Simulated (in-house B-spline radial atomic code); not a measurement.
# Excited states and polarisability of At²³⁺ by several methods

How far do the methods of linear response differ for At²³⁺? Each gives excitation energies, polarisability and C6.

Program: in-house B-spline radial atomic code version 1. Level of theory: linear response of a closed shell, each method with its own adiabatic kernel; spin-free one-electron X2C, finite nucleus; B-spline basis; no spin-orbit coupling, no double excitations; only terms of natural parity, (−1)^L, with L up to 3 are computed. These are calculated values, not measurements, unless marked.

### Step 1. Starting point

```
element       : astatine (Z = 85)
charge        : +23
configuration : [Kr] 4d10 4f14 5s2
runs          : TDHF; PBE; RPBE; B3LYP; HSE06; exchange-only LDA
```

The outer shells:

At²³⁺
```
[Kr] core
4d [↑↓][↑↓][↑↓][↑↓][↑↓]
4f [↑↓][↑↓][↑↓][↑↓][↑↓][↑↓][↑↓]
5s [↑↓]
```

Rows of excitations, here in order of energy, give L, multiplicity, 0 for full response or 1 for Tamm-Dancoff, hole, particle, weight of that channel, energy (hartree) and multipole strength; threshold is minus the highest occupied level of the method. polarisability lists the dipole (1), quadrupole (2) and octupole (3) values; f_sum adds the dipole strengths of the shells that respond, at most the outer three principal shells; real and imaginary give α at real and imaginary frequencies.

### Step 2. TDHF

Settings, as recorded:

```ini
Z = 85
electrons = 62.0
configuration = [Kr] 4d10 4f14 5s2
hamiltonian = x2c
method = hf
box_radius = 5.03
rms_radius = 5.539118752509976
intervals = 65
```

Command:

```bash
$ python run_td.py task.json out
```

One command runs all members of the session, one after another, from task.json.

From the run's result record (rounded, not every field):

```text
{
  "status": "converged",
  "c6 [hartree bohr^6]": 0.2197882,
  "f_sum": 55.4909,
  "imaginary [hartree, bohr^3]": {
    "u": [0.0, 3.53, 8.23, 14.1, 23.5, 35.3, 52.9, 82.3, 118.0, 176.0, 294.0, 588.0],
    "alpha": [0.237318, 0.138956, 0.0738834, 0.0477298, 0.0289639, 0.0177457, 0.0100873, 0.00508692, 0.00280794, 0.00141123, 0.000560879, 0.000151837]
  },
  "real [hartree, bohr^3]": {"omega": [0.321, 0.803, 1.28, 1.77, 2.25, 2.57, 2.89], "alpha": [0.239105, 0.24912, 0.270698, 0.314285, 0.406996, 0.550259, 0.985114]},
  "excitations": [
    [1, 3, 0, "5s", "5p", 1.0, 2.73789, 0.0],
    [1, 3, 1, "5s", "5p", 1.0, 2.7525, 0.0],
    [1, 1, 0, "5s", "5p", 0.995, 3.21011, 1.7961],
    [1, 1, 1, "5s", "5p", 0.998, 3.24442, 2.0878],
    [2, 3, 0, "4f", "5p", 0.999, 5.25315, 0.0],
    [2, 3, 1, "4f", "5p", 0.999, 5.25545, 0.0],
    [2, 1, 0, "4f", "5p", 0.998, 5.36626, 0.18556],
    [2, 1, 1, "4f", "5p", 0.999, 5.36862, 0.19383],
    [2, 3, 0, "5s", "5d", 0.999, 6.60989, 0.0],
    [2, 3, 1, "5s", "5d", 0.999, 6.6115, 0.0],
    [2, 1, 0, "5s", "5d", 0.998, 6.81749, 2.2073],
    [2, 1, 1, "5s", "5d", 0.999, 6.8225, 2.2843],
    [1, 3, 0, "4f", "5d", 0.997, 9.09362, 0.0],
    [1, 3, 1, "4f", "5d", 0.998, 9.09657, 0.0],
    [3, 3, 0, "4f", "5d", 0.999, 9.24212, 0.0],
    [3, 3, 1, "4f", "5d", 0.999, 9.24346, 0.0],
    [3, 1, 0, "4f", "5d", 1.0, 9.29685, 0.15222],
    [3, 1, 1, "4f", "5d", 1.0, 9.29744, 0.15331],
    [1, 1, 0, "4f", "5d", 0.999, 9.33787, 0.98643],
    [1, 1, 1, "4f", "5d", 0.999, 9.34784, 1.0568],
    "... 76 more rows left out ..."
  ],
  "polarisability [au]": {"1": 0.2373178, "2": 0.06789271, "3": 0.02969494},
  "threshold [hartree]": 25.58682,
  "highest [hartree]": ["5s", -25.58682],
  "lowest_empty [hartree]": -21.64764,
  "responding_from_n": 3,
  "orbital_gaps [hartree]": {"5s-6s": 11.45045, "5s-5p": 3.939176, "5s-5d": 7.73077, "5s-5f": 11.53119}
}
```

Wall time 2.3 s (1 thread of Intel Xeon Platinum 8375C at 2.90GHz (Ice Lake), shared host); peak memory 0.16 GiB.

Lowest ¹P state: 5s→5p ¹P at 87.352 eV, oscillator strength 1.80. Without spin-orbit coupling the levels of so heavy an atom are a model. α = 0.2373 bohr³.

The same in eV, as far as full and Tamm-Dancoff orders agree and the box is not felt:

| state | weight | full (eV) | Tamm-Dancoff (eV) | f |
| --- | --- | --- | --- | --- |
| 5s→5p ³P | 1.00 | 74.502 | 74.899 | - |
| 5s→5p ¹P | 0.99 | 87.352 | 88.285 | 1.80 |
| 4f→5p ³D | 1.00 | 142.95 | 143.01 | - |
| 4f→5p ¹D | 1.00 | 146.02 | 146.09 | - |
| 5s→5d ³D | 1.00 | 179.86 | 179.91 | - |
| 5s→5d ¹D | 1.00 | 185.51 | 185.65 | - |
| 4f→5d ³P | 1.00 | 247.45 | 247.53 | - |
| 4f→5d ³F | 1.00 | 251.49 | 251.53 | - |
| 4f→5d ¹F | 1.00 | 252.98 | 253.00 | - |
| 4f→5d ¹P | 1.00 | 254.10 | 254.37 | 0.986 |
| 5s→5f ³F | 1.00 | 285.43 | 285.45 | - |
| 5s→5f ¹F | 1.00 | 288.07 | 288.11 | - |
| 5s→6s ³S | 1.00 | 288.14 | 288.15 | - |
| 5s→6s ¹S | 0.99 | 290.79 | 290.86 | - |

### Step 3. PBE

The settings differ from step 2 so:

```diff
@@ -4,3 +4,3 @@
 hamiltonian = x2c
-method = hf
+method = pbe,pbe
 box_radius = 5.03
```

Results of the run:

```text
{
  "status": "converged",
  "c6 [hartree bohr^6]": 0.2073839,
  "f_sum": 55.4792,
  "excitations": [
    [1, 3, 0, "5s", "5p", 1.0, 2.93797, 0.0],
    [1, 3, 1, "5s", "5p", 1.0, 2.94021, 0.0],
    [1, 1, 0, "5s", "5p", 0.995, 3.3718, 1.7808],
    [1, 1, 1, "5s", "5p", 0.998, 3.41803, 2.1668],
    [2, 3, 0, "4f", "5p", 0.999, 4.97328, 0.0],
    [2, 3, 1, "4f", "5p", 0.999, 4.9743, 0.0],
    [2, 1, 0, "4f", "5p", 0.999, 5.07846, 0.19293],
    [2, 1, 1, "4f", "5p", 0.999, 5.08041, 0.20197],
    [2, 3, 0, "5s", "5d", 0.999, 6.65897, 0.0],
    [2, 3, 1, "5s", "5d", 0.999, 6.66009, 0.0],
    [2, 1, 0, "5s", "5d", 0.999, 6.85247, 2.1469],
    [2, 1, 1, "5s", "5d", 0.999, 6.85659, 2.2163],
    "... 84 more rows left out ..."
  ],
  "polarisability [au]": {"1": 0.2216129, "2": 0.06781673, "3": 0.02950636},
  "threshold [hartree]": 25.2976,
  "highest [hartree]": ["5s", -25.2976],
  "lowest_empty [hartree]": -22.26681,
  "orbital_gaps [hartree]": {"5s-6s": 10.73181, "5s-5p": 3.030782, "5s-5d": 6.74616, "5s-5f": 10.60164}
}
```

Run time: 1.7 s. Hardware: 1 thread of Intel Xeon Platinum 8375C at 2.90GHz (Ice Lake), shared host; peak memory 0.18 GiB.

Lowest ¹P state: 5s→5p ¹P at 91.751 eV, oscillator strength 1.78. Without spin-orbit coupling the levels of so heavy an atom are a model. α = 0.2216 bohr³.

### Step 4. RPBE

The settings differ from step 3 so:

```diff
@@ -4,3 +4,3 @@
 hamiltonian = x2c
-method = pbe,pbe
+method = rpbe,pbe
 box_radius = 5.03
```

Results of the run:

```text
{
  "status": "converged",
  "c6 [hartree bohr^6]": 0.2080458,
  "f_sum": 55.4791,
  "excitations": [
    [1, 3, 0, "5s", "5p", 1.0, 2.9331, 0.0],
    [1, 3, 1, "5s", "5p", 1.0, 2.9359, 0.0],
    [1, 1, 0, "5s", "5p", 0.995, 3.3689, 1.7856],
    [1, 1, 1, "5s", "5p", 0.998, 3.41445, 2.1685],
    [2, 3, 0, "4f", "5p", 0.999, 4.98558, 0.0],
    [2, 3, 1, "4f", "5p", 0.999, 4.98678, 0.0],
    [2, 1, 0, "4f", "5p", 0.999, 5.09156, 0.19591],
    [2, 1, 1, "4f", "5p", 0.999, 5.09338, 0.20447],
    [2, 3, 0, "5s", "5d", 0.999, 6.65442, 0.0],
    [2, 3, 1, "5s", "5d", 0.999, 6.65593, 0.0],
    [2, 1, 0, "5s", "5d", 0.999, 6.84813, 2.1481],
    [2, 1, 1, "5s", "5d", 0.999, 6.85227, 2.2165],
    "... 84 more rows left out ..."
  ],
  "polarisability [au]": {"1": 0.2222397, "2": 0.06795281, "3": 0.02958681},
  "threshold [hartree]": 25.27938,
  "highest [hartree]": ["5s", -25.27938],
  "lowest_empty [hartree]": -22.24766,
  "orbital_gaps [hartree]": {"5s-6s": 10.69068, "5s-5p": 3.031712, "5s-5d": 6.74238, "5s-5f": 10.58864}
}
```

Wall time 1.7 s (1 thread of Intel Xeon Platinum 8375C at 2.90GHz (Ice Lake), shared host); peak memory 0.18 GiB.

Lowest ¹P state: 5s→5p ¹P at 91.673 eV, oscillator strength 1.79. Without spin-orbit coupling the levels of so heavy an atom are a model. α = 0.2222 bohr³.

### Step 5. B3LYP

The settings differ from step 4 so:

```diff
@@ -4,3 +4,3 @@
 hamiltonian = x2c
-method = rpbe,pbe
+method = b3lyp
 box_radius = 5.03
```

Results of the run:

```text
{
  "status": "converged",
  "c6 [hartree bohr^6]": 0.209491,
  "f_sum": 55.4818,
  "excitations": [
    [1, 3, 0, "5s", "5p", 1.0, 2.88573, 0.0],
    [1, 3, 1, "5s", "5p", 1.0, 2.88985, 0.0],
    [1, 1, 0, "5s", "5p", 0.995, 3.34029, 1.7821],
    [1, 1, 1, "5s", "5p", 0.998, 3.3837, 2.151],
    [2, 3, 0, "4f", "5p", 0.999, 5.01251, 0.0],
    [2, 3, 1, "4f", "5p", 0.999, 5.01361, 0.0],
    [2, 1, 0, "4f", "5p", 0.999, 5.12009, 0.19069],
    [2, 1, 1, "4f", "5p", 0.999, 5.12208, 0.19983],
    [2, 3, 0, "5s", "5d", 0.999, 6.62654, 0.0],
    [2, 3, 1, "5s", "5d", 0.999, 6.62796, 0.0],
    [2, 1, 0, "5s", "5d", 0.999, 6.8462, 2.1586],
    [2, 1, 1, "5s", "5d", 0.999, 6.85053, 2.2328],
    "... 84 more rows left out ..."
  ],
  "polarisability [au]": {"1": 0.2243623, "2": 0.06784211, "3": 0.02957632},
  "threshold [hartree]": 25.38333,
  "highest [hartree]": ["5s", -25.38333],
  "lowest_empty [hartree]": -22.17096,
  "orbital_gaps [hartree]": {"5s-6s": 10.79427, "5s-5p": 3.212372, "5s-5d": 6.939215, "5s-5f": 10.77059}
}
```

Run time: 2.6 s. Hardware: 1 thread of Intel Xeon Platinum 8375C at 2.90GHz (Ice Lake), shared host; peak memory 0.18 GiB.

Lowest ¹P state: 5s→5p ¹P at 90.894 eV, oscillator strength 1.78. Without spin-orbit coupling the levels of so heavy an atom are a model. α = 0.2244 bohr³.

### Step 6. HSE06

The settings differ from step 5 so:

```diff
@@ -4,3 +4,3 @@
 hamiltonian = x2c
-method = b3lyp
+method = hse06
 box_radius = 5.03
```

Results of the run:

```text
{
  "status": "converged",
  "c6 [hartree bohr^6]": 0.2102181,
  "f_sum": 55.4818,
  "excitations": [
    [1, 3, 0, "5s", "5p", 1.0, 2.89141, 0.0],
    [1, 3, 1, "5s", "5p", 1.0, 2.89528, 0.0],
    [1, 1, 0, "5s", "5p", 0.995, 3.33019, 1.784],
    [1, 1, 1, "5s", "5p", 0.998, 3.37262, 2.1449],
    [2, 3, 0, "4f", "5p", 0.999, 5.04653, 0.0],
    [2, 3, 1, "4f", "5p", 0.999, 5.04765, 0.0],
    [2, 1, 0, "4f", "5p", 0.999, 5.15259, 0.1915],
    [2, 1, 1, "4f", "5p", 0.999, 5.15452, 0.20042],
    [2, 3, 0, "5s", "5d", 1.0, 6.64959, 0.0],
    [2, 3, 1, "5s", "5d", 0.999, 6.65073, 0.0],
    [2, 1, 0, "5s", "5d", 0.999, 6.84296, 2.1609],
    [2, 1, 1, "5s", "5d", 0.999, 6.84726, 2.2307],
    [1, 3, 0, "4f", "5d", 1.0, 8.78945, 0.0],
    [1, 3, 1, "4f", "5d", 1.0, 8.79073, 0.0],
    [3, 3, 0, "4f", "5d", 1.0, 8.84514, 0.0],
    [3, 3, 1, "4f", "5d", 1.0, 8.84567, 0.0],
    "... 80 more rows left out ..."
  ],
  "polarisability [au]": {"1": 0.2253195, "2": 0.06779643, "3": 0.02950938},
  "threshold [hartree]": 25.36897,
  "highest [hartree]": ["5s", -25.36897],
  "lowest_empty [hartree]": -22.1394,
  "orbital_gaps [hartree]": {"5s-6s": 10.89667, "5s-5p": 3.229572, "5s-5d": 6.967517, "5s-5f": 10.81356}
}
```

Wall time 3.4 s (1 thread of Intel Xeon Platinum 8375C at 2.90GHz (Ice Lake), shared host); peak memory 0.18 GiB.

The first dipole-allowed state is 5s→5p ¹P, 90.619 eV (f = 1.78). Without spin-orbit coupling the levels of so heavy an atom are a model. α = 0.2253 bohr³.

### Step 7. exchange-only LDA

The settings differ from step 6 so:

```diff
@@ -4,3 +4,3 @@
 hamiltonian = x2c
-method = hse06
+method = lda,
 box_radius = 5.03
```

Results of the run:

```text
{
  "status": "converged",
  "c6 [hartree bohr^6]": 0.2077564,
  "f_sum": 55.4814,
  "excitations": [
    [1, 3, 0, "5s", "5p", 1.0, 2.91784, 0.0],
    [1, 3, 1, "5s", "5p", 1.0, 2.92069, 0.0],
    [1, 1, 0, "5s", "5p", 0.995, 3.36634, 1.7759],
    [1, 1, 1, "5s", "5p", 0.998, 3.41277, 2.1599],
    [2, 3, 0, "4f", "5p", 0.999, 4.93548, 0.0],
    [2, 3, 1, "4f", "5p", 0.999, 4.93631, 0.0],
    [2, 1, 0, "4f", "5p", 0.999, 5.04326, 0.1901],
    [2, 1, 1, "4f", "5p", 0.999, 5.04566, 0.19993],
    "... 88 more rows left out ..."
  ],
  "polarisability [au]": {"1": 0.2219083, "2": 0.06786837, "3": 0.02947488},
  "threshold [hartree]": 25.25068,
  "highest [hartree]": ["5s", -25.25068],
  "lowest_empty [hartree]": -22.22305,
  "orbital_gaps [hartree]": {"5s-6s": 10.77411, "5s-5p": 3.027626, "5s-5d": 6.746741, "5s-5f": 10.61141}
}
```

It took 1.8 s on 1 thread of Intel Xeon Platinum 8375C at 2.90GHz (Ice Lake), shared host; peak memory 0.18 GiB.

Lowest ¹P state: 5s→5p ¹P at 91.603 eV, oscillator strength 1.78. Without spin-orbit coupling the levels of so heavy an atom are a model. α = 0.2219 bohr³.

### Step 8. All runs together

| run | threshold (eV) | 5s→5p ¹P (eV) | 5s→5p ³P, Tamm-Dancoff (eV) | α (bohr³) | C6 (hartree bohr⁶) | time |
| --- | --- | --- | --- | --- | --- | --- |
| TDHF | 696.25 | 87.352 | 74.899 | 0.2373 | 0.2198 | 2.3 s |
| PBE | 688.38 | 91.751 | 80.007 | 0.2216 | 0.2074 | 1.7 s |
| RPBE | 687.89 | 91.673 | 79.890 | 0.2222 | 0.2080 | 1.7 s |
| B3LYP | 690.72 | 90.894 | 78.637 | 0.2244 | 0.2095 | 2.6 s |
| HSE06 | 690.32 | 90.619 | 78.785 | 0.2253 | 0.2102 | 3.4 s |
| exchange-only LDA | 687.11 | 91.603 | 79.476 | 0.2219 | 0.2078 | 1.8 s |

What this shows: α runs from 0.222 (PBE) to 0.237 bohr³ (TDHF). The semilocal functionals put the threshold at 687.11 to 688.38 eV, under Hartree-Fock's 696.25 eV, through self-interaction. The dearest run, HSE06, took 2.0 times as long as PBE. Spin-orbit coupling, absent here, splits and mixes these terms strongly in an ion this highly charged, so they need not match single real levels.
